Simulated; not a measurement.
**HfC5: a trial structure relaxed**

Aim: relax a trial structure of HfC5 and see where it ends.

Method: DFT PBE, scalar-relativistic, plane waves, PAW.

### 1 The structure to begin with

The structure is cubic, space group F-43m (No. 216). The conventional cell has a = 7.130 Å, b = 7.130 Å, c = 7.130 Å, α = 90.00°, β = 90.00°, γ = 90.00°. Hf (site symmetry -43m) has 16 C at 2.91 to 3.09 Å as nearest neighbours. C (site symmetry -43m) is surrounded by 4 Hf at 3.09 Å and 12 C at 3.14 Å. C (site symmetry 3m) has 3 C at 1.45 Å as nearest neighbours.

Coordinates:

```
CELL_PARAMETERS angstrom
0.00000 3.56479 3.56479
3.56479 0.00000 3.56479
3.56479 3.56479 0.00000
ATOMIC_POSITIONS crystal
Hf 0.75000 0.75000 0.75000
C 0.00000 0.00000 0.00000
C 0.42796 0.42796 0.42796
C 0.42796 0.42796 0.71611
C 0.42796 0.71611 0.42796
C 0.71611 0.42796 0.42796
```

A structure generator made this guess: random cell by space group and Wyckoff sites (F-43m, No. 216). The dimensions are guesses.

### 2 A first look at the guess

Contents of input.yaml:

```yaml
crystal:
  lattice:
    - [0.0, 3.56478786, 3.56478786]
    - [3.56478786, 0.0, 3.56478786]
    - [3.56478786, 3.56478786, 0.0]
  atoms:
    - { symbol: Hf, position: [0.75, 0.75, 0.75] }
    - { symbol: C, position: [0.0, 0.0, 0.0] }
    - { symbol: C, position: [0.42796219, 0.42796219, 0.42796219] }
    - { symbol: C, position: [0.42796219, 0.42796219, 0.71611343] }
    - { symbol: C, position: [0.42796219, 0.71611343, 0.42796219] }
    - { symbol: C, position: [0.71611343, 0.42796219, 0.42796219] }
basis:
  ecutwfc: 420
kpoints:
  mp_grid: { grid: [4, 4, 4] }
hamiltonian:
  xc: pbe
scf:
  occupations: { method: gaussian, width: 0.1 }
  lower_state_search: "off"
output:
  forces: true
  stress: true
  eigenvalues: true
```

Started as:

```console
> dft run input.yaml --threads 1 --pin off --max-ram 2560MiB --backend cpu --events-out ev --progress --plain --runs-dir out
```

Log, shortened:

```text
[...]
SCF converged after 9 iterations
Free energy (F): -16957.308618 eV
[...]
E sigma→0 (E₀):  -16957.295973 eV
Entropy (-TS):   -0.025290 eV (-4.215 meV/atom)
Fermi energy:    6.552096 eV
[...]
--- Forces (eV/Å), atoms counted from 1 ---
  atom   1  Hf     0.00000000    -0.00000000    -0.00000000
  atom   2  C     -0.00000000     0.00000000     0.00000000
  atom   3  C     -3.88976779    -3.88976779    -3.88976779
  atom   4  C      3.88976779     3.88976779    -3.88976779
  atom   5  C      3.88976779    -3.88976779     3.88976779
  atom   6  C     -3.88976779     3.88976779     3.88976779
[...]
--- Stress (GPa, compression-positive) ---
       -9.583454      -0.000000       0.000000
       -0.000000      -9.583454      -0.000000
        0.000000      -0.000000      -9.583454
  P = ⅓ Tr σ = -9.5835 GPa (-95.835 kbar)
--- Band table (eV; the first three rows and the last of 8) ---
[...]
```

Wall time 2.8 s (1 thread of AMD EPYC 7R43 (Zen 3), shared host); peak memory 0.38 GiB.

Read-out: pressure -9.6 GPa, largest force 6.74 eV/Å, gap on this mesh none (metal). A guess like this is first relaxed loosely on the coarse mesh.

(Continued in part 2 of 3.)
